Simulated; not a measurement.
# GaHg2: one candidate structure, part 2 of 2

Aim: relax GaHg2 from this start, rutile type (P4_2/mnm, No. 136), and see where it ends.

DFT PBE, scalar-relativistic, plane waves, PAW.

### Step 4. Full relaxation

Contents of input.yaml:

```yaml
crystal:
  lattice:
    - [6.4910692073, 0.0, 0.0]
    - [0.0, 6.4910692073, 0.0]
    - [0.0, 0.0, 4.1832450739]
  atoms:
    - { symbol: Ga, position: [0.0, 0.0, 0.0] }
    - { symbol: Ga, position: [0.5, 0.5, 0.5] }
    - { symbol: Hg, position: [0.2989852552, 0.2989852552, 0.0] }
    - { symbol: Hg, position: [0.2010147448, 0.7989852552, 0.5] }
    - { symbol: Hg, position: [0.7010147448, 0.7010147448, 0.0] }
    - { symbol: Hg, position: [0.7989852552, 0.2010147448, 0.5] }
basis:
  ecutwfc: 420
kpoints:
  mp_grid: { grid: [6, 6, 10] }
hamiltonian:
  xc: pbe
scf:
  occupations: { method: gaussian, width: 0.1 }
output:
  forces: true
  stress: true
  eigenvalues: true
relax:
  adjacent_minimum: "off"
  f_tol: 0.01
  max_steps: 80
  cell: { stress_tol: 0.05 }
```

On the command line:

```sh
$ dft run input.yaml --threads 1 --pin off --max-ram 2560MiB --backend cpu --events-out ev --progress --plain --runs-dir out
```

Log:

```text
Warning: RAYON_NUM_THREADS=1 ignored (pool sized by the plan → 1); use --threads N
Engine: dft, aarch64-unknown-linux-gnu
Pseudopotentials: kind: paw
Pseudopotential: Ga, paw, valence charge 13, recommended cutoff 420 eV (normal), Ga.paw
Pseudopotential: Hg, paw, valence charge 20, recommended cutoff 420 eV (normal), Hg.paw
Functional definition: PBE
  parameter kappa = 0.804
  parameter beta = 0.06672455060314922
  exchange = pbe_x(kappa = kappa, mu = beta*pi^2/3)
  correlation = pbe_c(beta = beta)
Crystal: 6 atoms, lattice volume = 176.257 Å³
Basis set: ecut = 420 eV, 3385 PW (Γ), exchange–correlation on 90×90×60 points (8 copies of the dense FFT grid, shifted against one another)
Bands: 64, of which v1, the nominal top of the filled ones, is band 53 counted from 1 (52 counted from 0)
Symmetry: 16 space group operations
Space group: P42/mnm (ITA 136), of the structure as read, at distance tolerance 5.6e-5 Å
k-points: 60 of 360
Non-local potential: Ga, projectors of the file, l = 0: 2, l = 1: 2, l = 2: 3, l = 3: 1
Non-local potential: Hg, projectors of the file, l = 0: 3, l = 1: 2, l = 2: 2, l = 3: 1
PAW form: soft (Blöchl's): semilocal exchange-correlation on the pseudo side does not see the compensation charge
PAW one-centre angular grid: Ga, 590 points (default); XC on 64 Gauss nodes
PAW one-centre angular grid: Hg, 590 points (default); XC on 64 Gauss nodes
Initial density: superposition of atomic densities (neutral atoms: chi_scale 0, normalization atom), corrected by the library's trained network
Initial wavefunctions: pseudopotential atomic-orbital guess
Functional: x = pbe(κ = 0.804, μ = 0.2195149727645171), c = pbe(β = 0.06672455060314922)
SCF iter   1: F=—  HF=-62819.181854 eV  |F-HF|=—  |Δ(HF+E_count)|=         —  Δρ=1.50e-3  dr2=4.40e-3  ethr=1.77e-3  ⟨swp⟩=5.9  Hψ=13210  notcnv=0  defer=55
preconditioner: auto → LDOS  [metal: Δε(μ)=0.026 eV  Ē_g=12.196 eV  σ=0.100 eV  W_gap=0.14  n_scr=46 (ndim 8)  ℏωp=24.1 eV  f_vac=0.126  D(μ)=1.80/eV (n_scr^D=4)  β→1.0]
SCF iter   2: F=—  HF=-62819.184487 eV  |F-HF|=—  |Δ(HF+E_count)|=   2.63e-3  Δρ=5.09e-4  dr2=4.26e-4  ethr=4.15e-6  ⟨swp⟩=2.7  Hψ=7420  notcnv=0  defer=81
SCF iter   3: F=—  HF=-62819.184510 eV  |F-HF|=—  |Δ(HF+E_count)|=   2.29e-5  Δρ=3.67e-4  dr2=2.52e-4  ethr=4.02e-7  ⟨swp⟩=2.0  Hψ=6659  notcnv=0  defer=81
SCF iter   4: F=—  HF=-62819.184431 eV  |F-HF|=—  |Δ(HF+E_count)|=   7.89e-5  Δρ=1.22e-4  dr2=3.20e-5  ethr=2.38e-7  ⟨swp⟩=2.9  Hψ=7498  notcnv=0  defer=81
SCF iter   5: F=—  HF=-62819.184424 eV  |F-HF|=—  |Δ(HF+E_count)|=   6.74e-6  Δρ=4.42e-5  dr2=2.49e-6  ethr=3.02e-8  ⟨swp⟩=2.4  Hψ=5907  notcnv=0  defer=81
SCF iter   6: F=-62819.184422 eV  HF=-62819.184422 eV  |F-HF|=4.68e-8  |Δ(HF+E_count)|=   1.69e-6  Δρ=6.35e-6  dr2=7.17e-8  ethr=9.43e-11  ⟨swp⟩=8.2  Hψ=19446  notcnv=0
SCF 1 converged in 6 iterations: F = -62819.184422 eV  dr2 = 7.17e-8
relax step   1: F+E_penalty+E_count = -62819.18442220 eV  Δ(F+E_penalty+E_count) = +0.000e0 eV  max|allowed force component| = 1.097e-1 eV/Å  Δτ_max = 0.0000 Å  P = +0.282 GPa  Ω = 176.257 Å³  (6 SCF iters, dr2 threshold 1.00e-7 eV, accepted)
Crystal: 6 atoms, lattice volume = 177.665 Å³
Basis set: ecut = 420 eV, 3433 PW (Γ), exchange–correlation on 90×90×60 points (8 copies of the dense FFT grid, shifted against one another)
Initial density: handed on by an earlier stage of this run
Initial wavefunctions: those handed on with the density
iter 1 solved again at ethr=7.41e-6 eV; its pass at ethr=3.10e-3 eV (dr2=7.85e-3 eV) is discarded
SCF iter   1: F=—  HF=-62819.222377 eV  |F-HF|=—  |Δ(HF+E_count)|=         —  Δρ=2.33e-3  dr2=8.02e-3  ethr=7.41e-6  ⟨swp⟩=2.1  Hψ=19827  notcnv=0
preconditioner: auto → LDOS  [metal: Δε(μ)=0.032 eV  Ē_g=12.167 eV  σ=0.100 eV  W_gap=0.18  n_scr=46 (ndim 8)  ℏωp=24.0 eV  f_vac=0.125  D(μ)=1.47/eV (n_scr^D=4)  β→1.0]
SCF iter   2: F=—  HF=-62819.222840 eV  |F-HF|=—  |Δ(HF+E_count)|=   4.63e-4  Δρ=1.41e-3  dr2=5.60e-3  ethr=7.41e-6  ⟨swp⟩=2.0  Hψ=6786  notcnv=0
SCF iter   3: F=—  HF=-62819.220868 eV  |F-HF|=—  |Δ(HF+E_count)|=   1.97e-3  Δρ=2.49e-4  dr2=1.02e-4  ethr=5.28e-6  ⟨swp⟩=2.0  Hψ=5483  notcnv=0
SCF iter   4: F=—  HF=-62819.220851 eV  |F-HF|=—  |Δ(HF+E_count)|=   1.74e-5  Δρ=3.70e-5  dr2=1.70e-6  ethr=9.66e-8  ⟨swp⟩=2.0  Hψ=6982  notcnv=0
SCF iter   5: F=-62819.220850 eV  HF=-62819.220851 eV  |F-HF|=4.58e-7  |Δ(HF+E_count)|=   5.49e-8  Δρ=1.57e-5  dr2=3.27e-7  ethr=5.66e-10  ⟨swp⟩=6.9  Hψ=18421  notcnv=0
SCF 2 converged in 5 iterations: F = -62819.220850 eV  dr2 = 3.27e-7
relax step   2: F+E_penalty+E_count = -62819.22085023 eV  Δ(F+E_penalty+E_count) = -3.643e-2 eV  max|allowed force component| = 3.700e-2 eV/Å  Δτ_max = 0.0511 Å  P = +0.013 GPa  Ω = 177.665 Å³  energy of the carried Pulay correction = -3.334e-4 eV  (5 SCF iters, dr2 threshold 6.00e-7 eV, accepted)
Crystal: 6 atoms, lattice volume = 177.682 Å³
Basis set: ecut = 420 eV, 3477 PW (Γ), exchange–correlation on 90×90×60 points (8 copies of the dense FFT grid, shifted against one another)
iter 1 solved again at ethr=2.95e-5 eV; its pass at ethr=3.10e-3 eV (dr2=3.13e-2 eV) is discarded
SCF iter   1: F=—  HF=-62819.296181 eV  |F-HF|=—  |Δ(HF+E_count)|=         —  Δρ=4.57e-3  dr2=3.12e-2  ethr=2.95e-5  ⟨swp⟩=2.5  Hψ=25483  notcnv=0
preconditioner: auto → LDOS  [metal: Δε(μ)=0.082 eV  Ē_g=12.157 eV  σ=0.100 eV  W_gap=0.44  n_scr=46 (ndim 8)  ℏωp=24.0 eV  f_vac=0.120  D(μ)=1.65/eV (n_scr^D=4)  β→1.0]
SCF iter   2: F=—  HF=-62819.298042 eV  |F-HF|=—  |Δ(HF+E_count)|=   1.86e-3  Δρ=2.74e-3  dr2=2.07e-2  ethr=2.95e-5  ⟨swp⟩=2.0  Hψ=6849  notcnv=0
SCF iter   3: F=—  HF=-62819.290785 eV  |F-HF|=—  |Δ(HF+E_count)|=   7.26e-3  Δρ=4.96e-4  dr2=4.14e-4  ethr=1.96e-5  ⟨swp⟩=2.0  Hψ=6008  notcnv=0
SCF iter   4: F=—  HF=-62819.290733 eV  |F-HF|=—  |Δ(HF+E_count)|=   5.29e-5  Δρ=9.30e-5  dr2=1.32e-5  ethr=3.91e-7  ⟨swp⟩=2.2  Hψ=7001  notcnv=0
SCF iter   5: F=—  HF=-62819.290732 eV  |F-HF|=—  |Δ(HF+E_count)|=   7.69e-7  Δρ=2.97e-5  dr2=1.19e-6  ethr=1.25e-8  ⟨swp⟩=2.1  Hψ=7333  notcnv=0
SCF iter   6: F=-62819.290732 eV  HF=-62819.290732 eV  |F-HF|=7.62e-8  |Δ(HF+E_count)|=   3.44e-7  Δρ=6.72e-6  dr2=3.92e-8  ethr=5.66e-10  ⟨swp⟩=7.5  Hψ=20389  notcnv=0
SCF 3 converged in 6 iterations: F = -62819.290732 eV  dr2 = 3.92e-8
relax step   3: F+E_penalty+E_count = -62819.29073223 eV  Δ(F+E_penalty+E_count) = -6.988e-2 eV  max|allowed force component| = 4.750e-2 eV/Å  Δτ_max = 0.0946 Å  P = -0.252 GPa  Ω = 177.682 Å³  energy of the carried Pulay correction = -3.375e-4 eV  (6 SCF iters, dr2 threshold 6.00e-7 eV, accepted)
[... 10 lines left out ...]
relax step   4: F+E_penalty+E_count = -62819.34933480 eV  Δ(F+E_penalty+E_count) = -5.860e-2 eV  max|allowed force component| = 5.950e-2 eV/Å  Δτ_max = 0.0573 Å  P = -0.151 GPa  Ω = 175.117 Å³  energy of the carried Pulay correction = +2.717e-4 eV  (6 SCF iters, dr2 threshold 6.00e-7 eV, accepted)
[... 11 lines left out ...]
relax step   5: F+E_penalty+E_count = -62819.39036824 eV  Δ(F+E_penalty+E_count) = -4.103e-2 eV  max|allowed force component| = 2.321e-2 eV/Å  Δτ_max = 0.0382 Å  P = -0.023 GPa  Ω = 171.744 Å³  energy of the carried Pulay correction = +1.087e-3 eV  (6 SCF iters, dr2 threshold 6.00e-7 eV, accepted)
[... 10 lines left out ...]
relax step   6: F+E_penalty+E_count = -62819.39201773 eV  Δ(F+E_penalty+E_count) = -1.649e-3 eV  max|allowed force component| = 3.940e-3 eV/Å  Δτ_max = 0.0002 Å  P = -0.024 GPa  Ω = 171.222 Å³  energy of the carried Pulay correction = +1.214e-3 eV  (5 SCF iters, dr2 threshold 1.36e-7 eV, accepted)
[... 11 lines left out ...]
relax step   7: F+E_penalty+E_count = -62819.39210968 eV  Δ(F+E_penalty+E_count) = -9.195e-5 eV  max|allowed force component| = 2.633e-3 eV/Å  Δτ_max = 0.0044 Å  P = -0.020 GPa  Ω = 171.022 Å³  energy of the carried Pulay correction = +1.263e-3 eV  (7 SCF iters, accepted)
Basis set: ecut = 420 eV, 3335 PW (Γ), exchange–correlation on 96×96×48 points (8 copies of the dense FFT grid, shifted against one another)
Initial wavefunctions: pseudopotential atomic-orbital guess (no wavefunctions were taken with the density)
iter 1 solved again at ethr=8.29e-8 eV; its pass at ethr=3.10e-3 eV (dr2=8.79e-5 eV) is discarded
SCF iter   1: F=—  HF=-62819.370992 eV  |F-HF|=—  |Δ(HF+E_count)|=         —  Δρ=9.25e-4  dr2=7.48e-5  ethr=8.29e-8  ⟨swp⟩=3.0  Hψ=22951  notcnv=0
preconditioner: auto → LDOS  [metal: Δε(μ)=0.010 eV  Ē_g=12.302 eV  σ=0.100 eV  W_gap=0.06  n_scr=38 (ndim 8)  ℏωp=24.4 eV  f_vac=0.122  D(μ)=2.53/eV (n_scr^D=8)  β→1.0]
SCF iter   2: F=—  HF=-62819.393649 eV  |F-HF|=—  |Δ(HF+E_count)|=   2.27e-2  Δρ=1.30e-4  dr2=4.65e-5  ethr=7.05e-8  ⟨swp⟩=2.3  Hψ=6132  notcnv=0
SCF iter   3: F=—  HF=-62819.393570 eV  |F-HF|=—  |Δ(HF+E_count)|=   7.98e-5  Δρ=7.04e-5  dr2=5.26e-6  ethr=4.39e-8  ⟨swp⟩=2.0  Hψ=6071  notcnv=0
SCF iter   4: F=—  HF=-62819.393627 eV  |F-HF|=—  |Δ(HF+E_count)|=   5.77e-5  Δρ=2.99e-5  dr2=1.76e-6  ethr=4.96e-9  ⟨swp⟩=2.0  Hψ=6071  notcnv=0
SCF iter   5: F=—  HF=-62819.393640 eV  |F-HF|=—  |Δ(HF+E_count)|=   1.25e-5  Δρ=1.88e-5  dr2=6.93e-7  ethr=1.66e-9  ⟨swp⟩=2.0  Hψ=6073  notcnv=0
SCF iter   6: F=—  HF=-62819.393640 eV  |F-HF|=—  |Δ(HF+E_count)|=   1.02e-7  Δρ=1.89e-6  dr2=7.22e-9  ethr=6.54e-10  ⟨swp⟩=2.1  Hψ=6064  notcnv=0
SCF iter   7: F=—  HF=-62819.393640 eV  |F-HF|=—  |Δ(HF+E_count)|=   6.98e-9  Δρ=4.85e-7  dr2=6.95e-10  ethr=6.81e-12  ⟨swp⟩=2.0  Hψ=6072  notcnv=0
SCF iter   8: F=-62819.393640 eV  HF=-62819.393640 eV  |F-HF|=1.46e-11  |Δ(HF+E_count)|=  3.71e-10  Δρ=1.05e-7  dr2=4.26e-11  ethr=1.00e-12  ⟨swp⟩=3.1  Hψ=15675  notcnv=0
SCF 8 converged in 8 iterations: F = -62819.393640 eV  dr2 = 4.26e-11
relax step   8: F+E_penalty+E_count = -62819.39363993 eV  Δ(F+E_penalty+E_count) = -1.530e-3 eV  max|allowed force component| = 2.569e-3 eV/Å  Δτ_max = 0.0000 Å  P = +0.005 GPa  Ω = 171.022 Å³  stress off target by 4.21e-2 GPa  SCF on the basis re-selected at this cell (its energy is not comparable with the rows above)  (8 SCF iters)
basis re-selected at this cell: Δ(F+E_penalty+E_count) = -1.530e-3 eV, ΔP = +0.025 GPa vs the last step (what re-selecting the basis moved, of the pressure what is left beyond the Pulay correction that the steps carried, after the strain that the cell walked since its last selection, with what the two solves' SCF thresholds leave and, on support functions, any second-order correction that the steps lacked; it is no measure of the basis error at this ecutwfc). The dense FFT grid was sized anew with the basis: this SCF ran on 48×48×24 points, the steps before it on 45×45×30, so part of this shift can come from that change (see relax.cell in the input reference). This SCF's stress stands 4.21e-2 GPa from its target on what of the cell is left free (relax.cell.stress_tol is 5.00e-2 GPa) and its largest allowed force component is 2.57e-3 eV/Å (relax.f_tol is 1.00e-2 eV/Å): within both
SCF converged after 8 iterations
Free energy (F): -62819.393640 eV
Harris-Foulkes:  -62819.393640 eV  (|F-HF|=1.46e-11)
Internal energy: -62819.381108 eV  (E = F + TS)
E sigma→0 (E₀):  -62819.387374 eV
Entropy (-TS):   -0.012532 eV (-2.089 meV/atom)
Fermi energy:    9.535297 eV
--- Per-component energies (eV) ---
  E_band       = -2058.673025
  E_kinetic    = 2645.595684
  E_local      = -16665.655661  (includes V_loc(G=0)·N_el)
  E_nonlocal   = 1132.482159
  E_hartree    = 7288.814033
  E_xc         = -1019.891263
  E_vxc        = -1164.371357  (∫ρ·V_xc dr)
  E_paw        = -43751.414486  (= ΣΔE_a)
  E_vpaw       = -2584.355726  (= ΣTr[D̂ρ^β])
  E_aug_tail   = 0.003468  (compensation charges beyond the density's cutoff)
  E_ewald      = -12449.315041
  E_smearing   = -0.012532  (= −TS)
  E_closure    = -0.000000  (closes the sum)
  Σ components = -62819.393640   (vs F -62819.393640, Δ=0.00e0)
--- Forces (eV/Å), atoms counted from 1 ---
  atom   1  Ga     0.00000000     0.00000000     0.00000000
  atom   2  Ga     0.00000000    -0.00000000     0.00000000
  atom   3  Hg     0.00256889     0.00256889     0.00000000
  atom   4  Hg    -0.00256889     0.00256889     0.00000000
  atom   5  Hg    -0.00256889    -0.00256889     0.00000000
  atom   6  Hg     0.00256889    -0.00256889     0.00000000
  max |Σ_I F_I| component: 4.34e-19 eV/Å
--- Stress (GPa, compression-positive) ---
        0.028034       0.000000       0.000000
        0.000000       0.028034       0.000000
        0.000000       0.000000      -0.042142
  P = ⅓ Tr σ = 0.0046 GPa (0.046 kbar)
--- Band table (eV; the first three rows and the last of 60) ---
  k-point 0: bands = ["-105.4246", "-105.4246", "-105.4246", "-105.4246", "-53.9150", "-53.9141", "-53.9141", "-53.9134", "-53.8390", "-53.8387", "-53.8387", "-53.8385", "-53.8311", "-53.8304", "-53.8304", "-53.8297", "-5.4744", "-5.4493", "-5.4309", "-5.4260", "-5.4260", "-5.4223", "-5.3904", "-5.3848", "-5.3781", "-5.3781", "0.1809", "1.8912", "2.1544", "2.1544", "2.3049", "2.3049", "2.3970", "2.4574", "2.5675", "2.6931", "2.6931", "2.7584", "2.7789", "2.7889", "2.7889", "2.8792", "2.9000", "2.9042", "2.9965", "3.0412", "3.0412", "3.1070", "4.7202", "4.7202", "7.1492", "8.2740", "8.2740", "8.7702", "9.7076", "13.3275", "14.8258", "14.8258", "15.5466", "16.4699", "16.7724", "16.7724", "17.2222", "17.6873"]
  k-point 1: bands = ["-105.4246", "-105.4246", "-105.4246", "-105.4246", "-53.9149", "-53.9141", "-53.9141", "-53.9134", "-53.8396", "-53.8394", "-53.8394", "-53.8391", "-53.8311", "-53.8304", "-53.8304", "-53.8297", "-5.4692", "-5.4434", "-5.4292", "-5.4292", "-5.4280", "-5.4219", "-5.3898", "-5.3845", "-5.3809", "-5.3809", "0.2822", "1.9133", "2.2214", "2.2214", "2.3461", "2.3461", "2.4735", "2.4744", "2.5413", "2.6104", "2.6953", "2.6953", "2.7531", "2.7531", "2.7821", "2.8045", "2.8529", "2.9840", "2.9951", "2.9951", "3.0613", "3.3177", "4.7942", "4.7942", "7.1872", "8.4586", "8.4586", "8.9513", "9.7731", "12.3950", "13.9359", "14.8717", "14.8717", "16.3432", "16.3432", "17.2536", "17.2536", "17.4116"]
  k-point 2: bands = ["-105.4245", "-105.4245", "-105.4245", "-105.4245", "-53.9147", "-53.9140", "-53.9140", "-53.9134", "-53.8412", "-53.8410", "-53.8410", "-53.8408", "-53.8308", "-53.8303", "-53.8303", "-53.8297", "-5.4577", "-5.4375", "-5.4375", "-5.4320", "-5.4183", "-5.4171", "-5.3884", "-5.3881", "-5.3881", "-5.3840", "0.5649", "1.8995", "2.3238", "2.3238", "2.4405", "2.4929", "2.4929", "2.5189", "2.5584", "2.6310", "2.6310", "2.7135", "2.7545", "2.7545", "2.7682", "2.7863", "2.8906", "2.8906", "2.9111", "2.9188", "2.9770", "3.8757", "5.0473", "5.0473", "7.2519", "8.9676", "8.9676", "9.4704", "9.8988", "10.8745", "12.1160", "14.0791", "14.0791", "15.4333", "15.4333", "17.0126", "17.0126", "17.0273"]
  k-point 59: bands = ["-105.4245", "-105.4245", "-105.4245", "-105.4245", "-53.9138", "-53.9138", "-53.9137", "-53.9137", "-53.8452", "-53.8452", "-53.8452", "-53.8452", "-53.8300", "-53.8300", "-53.8300", "-53.8300", "-5.4587", "-5.4587", "-5.4346", "-5.4346", "-5.4069", "-5.4069", "-5.3837", "-5.3837", "-5.3795", "-5.3795", "1.3903", "1.3903", "2.1696", "2.1696", "2.4323", "2.4323", "2.4702", "2.4702", "2.6011", "2.6011", "2.6725", "2.6725", "2.8920", "2.8920", "2.9675", "2.9675", "3.1370", "3.1370", "3.1497", "3.1497", "5.0882", "5.0882", "6.2248", "6.2248", "6.7707", "6.7707", "8.3976", "8.3976", "11.6466", "11.6466", "12.1317", "12.1317", "12.7921", "12.7921", "14.1013", "14.1013", "14.5319", "14.5319"]
--- Relaxed structure (7 steps of the walk, 7 accepted, 1 SCFs on fresh bases) ---
  F+E_penalty+E_count = -62819.39363993 eV   max|allowed force component| = 2.569e-3 eV/Å   (the final SCF, on the basis selected at the relaxed cell)
  cell:  # Å, volume = 171.0224 Å³
    - [7.026562235254705, 3.2330279930928846e-33, 0.0]
    - [1.4492884106968104e-33, 7.026562235254705, 0.0]
    - [0.0, 0.0, 3.463914310649234]
  atoms:
    - { symbol: Ga, position: [-2.2270643718011848e-20, 1.6702982788508778e-19, 0.0] }
    - { symbol: Ga, position: [0.5, 0.5, 0.5] }
    - { symbol: Hg, position: [0.272211930304894, 0.272211930304894, 0.0] }
    - { symbol: Hg, position: [0.22778806969510598, 0.7722119303048939, 0.5] }
    - { symbol: Hg, position: [0.727788069695106, 0.727788069695106, 0.0] }
    - { symbol: Hg, position: [0.7722119303048939, 0.22778806969510598, 0.5] }
```

Wall time 4.8 min (1 thread of Arm Neoverse V2, shared host); peak memory 0.72 GiB.

Step by step:

| step | energy from step 1 (eV/cell) | largest force component (eV/Å) | pressure (GPa) | volume (Å³) |
| --- | --- | --- | --- | --- |
| 1 | 0.0000 | 0.1097 | 0.28 | 176.26 |
| 2 | -0.0364 | 0.0370 | 0.01 | 177.66 |
| 3 | -0.1063 | 0.0475 | -0.25 | 177.68 |
| 4 | -0.1649 | 0.0595 | -0.15 | 175.12 |
| 5 | -0.2059 | 0.0232 | -0.02 | 171.74 |
| 6 | -0.2076 | 0.0039 | -0.02 | 171.22 |
| 7 | -0.2077 | 0.0026 | -0.02 | 171.02 |
| 8 | -0.2092 | 0.0026 | 0.00 | 171.02 |

Step 1 is the start. Step 8 repeats the geometry before it on a plane-wave basis chosen anew for that cell, so its energy need not be comparable with the rows above.

|  | before | after | change |
| --- | --- | --- | --- |
| a (Å) | 6.491 | 7.027 | +8.2 % |
| b (Å) | 6.491 | 7.027 | +8.2 % |
| c (Å) | 4.183 | 3.464 | -17.2 % |
| volume (Å³/atom) | 29.38 | 28.50 | -3.0 % |
| shortest distance (Å) | 2.745 | 2.705 | -1.4 % |
| space group (0.01 Å) | P4_2/mnm | P4_2/mnm | same |

The run keeps the 16 symmetry operations of the start, so it could not have lowered the symmetry.

### Step 5. Variant: xc lda, lower_state_search off, ecutwfc left out

Contents of input.yaml:

```yaml
crystal:
  lattice:
    - [7.0265622353, 0.0, 0.0]
    - [0.0, 7.0265622353, 0.0]
    - [0.0, 0.0, 3.4639143106]
  atoms:
    - { symbol: Ga, position: [0.0, 0.0, 0.0] }
    - { symbol: Ga, position: [0.5, 0.5, 0.5] }
    - { symbol: Hg, position: [0.2722119303, 0.2722119303, 0.0] }
    - { symbol: Hg, position: [0.2277880697, 0.7722119303, 0.5] }
    - { symbol: Hg, position: [0.7277880697, 0.7277880697, 0.0] }
    - { symbol: Hg, position: [0.7722119303, 0.2277880697, 0.5] }
kpoints:
  mp_grid: { grid: [6, 6, 10] }
hamiltonian:
  xc: lda
scf:
  occupations: { method: gaussian, width: 0.1 }
  lower_state_search: "off"
output:
  forces: true
  eigenvalues: true
  stress: true
```

On the command line:

```sh
$ dft run input.yaml --threads 1 --pin off --max-ram 2560MiB --backend cpu --events-out ev --progress --plain --runs-dir out
```

Log, shortened:

```text
Warning: RAYON_NUM_THREADS=1 ignored (pool sized by the plan → 1); use --threads N
[...]
[... 3 set-up lines as earlier in the session ...]
Functional definition: SPW92
[...]
Crystal: 6 atoms, lattice volume = 171.022 Å³
Basis set: ecut = 420 eV, 3335 PW (Γ)
Bands: 64, of which v1, the nominal top of the filled ones, is band 53 counted from 1 (52 counted from 0)
[... 2 set-up lines as earlier in the session ...]
k-points: 60 of 360
[...]
SCF iter   1: F=—  HF=-61502.602969 eV  |F-HF|=—  |Δ(HF+E_count)|=         —  Δρ=4.69e-3  dr2=3.66e-2  ethr=1.77e-3  ⟨swp⟩=5.9  Hψ=13145  notcnv=0  defer=54
[...]
SCF iter   6: F=-61502.591851 eV  HF=-61502.591851 eV  |F-HF|=9.04e-9  |Δ(HF+E_count)|=   6.06e-7  Δρ=9.05e-6  dr2=9.64e-8  ethr=9.43e-11  ⟨swp⟩=8.6  Hψ=18210  notcnv=0
[...]
SCF converged after 6 iterations
Free energy (F): -61502.591851 eV
[...]
E sigma→0 (E₀):  -61502.585987 eV
Entropy (-TS):   -0.011727 eV (-1.955 meV/atom)
Fermi energy:    9.103558 eV
[...]
--- Forces (eV/Å), atoms counted from 1 ---
  atom   1  Ga     0.00000000    -0.00000000     0.00000000
  atom   2  Ga     0.00000000     0.00000000     0.00000000
  atom   3  Hg     0.02798811     0.02798811     0.00000000
  atom   4  Hg    -0.02798811     0.02798811     0.00000000
  atom   5  Hg    -0.02798811    -0.02798811     0.00000000
  atom   6  Hg     0.02798811    -0.02798811     0.00000000
[...]
--- Stress (GPa, compression-positive) ---
       -4.487207       0.000000       0.000000
        0.000000      -4.487207       0.000000
        0.000000       0.000000      -4.418180
  P = ⅓ Tr σ = -4.4642 GPa (-44.642 kbar)
--- Band table (eV; the first three rows and the last of 60) ---
[...]
```

It took 24 s on 1 thread of Arm Neoverse V2, shared host; peak memory 0.67 GiB.

```
    run     ending   energy change  pressure (GPa)  gap (eV)  force (eV/Å)  cycles     time
 step 4  converged               -             0.0      0.00          0.00       -  4.8 min
variant  converged  not comparable            -4.5      0.00          0.04       6     24 s
```

After a change of functional the difference of the totals has no physical meaning; the pressure goes from 0.0 to -4.5 GPa and the largest force goes from 0.00 to 0.04 eV/Å. The search for lower states changed too.

### Step 6. Results

What follows sums up all 2 parts. Changes of volume or cell count from the first structure of part 1.

Formation energies count from the elements, computed with the same settings in runs not shown here.

```
                          quantity                                                                      value
                              cell  a = 7.027 Å, b = 7.027 Å, c = 3.464 Å, α = 90.00°, β = 90.00°, γ = 90.00°
                       space group                                                         P4_2/mnm (No. 136)
                            volume                                                              28.50 Å³/atom
                   gap on the mesh                                                               none (metal)
formation energy from the elements                                                             +0.070 eV/atom
```

The space group stayed P4_2/mnm, and from the first guess the volume went from 24.00 to 28.50 Å³/atom. The formation energy of +0.07 eV/atom is positive, so the elements lie lower than this structure; another structure of the compound can lie lower. Spin-orbit coupling is left out for Hg.
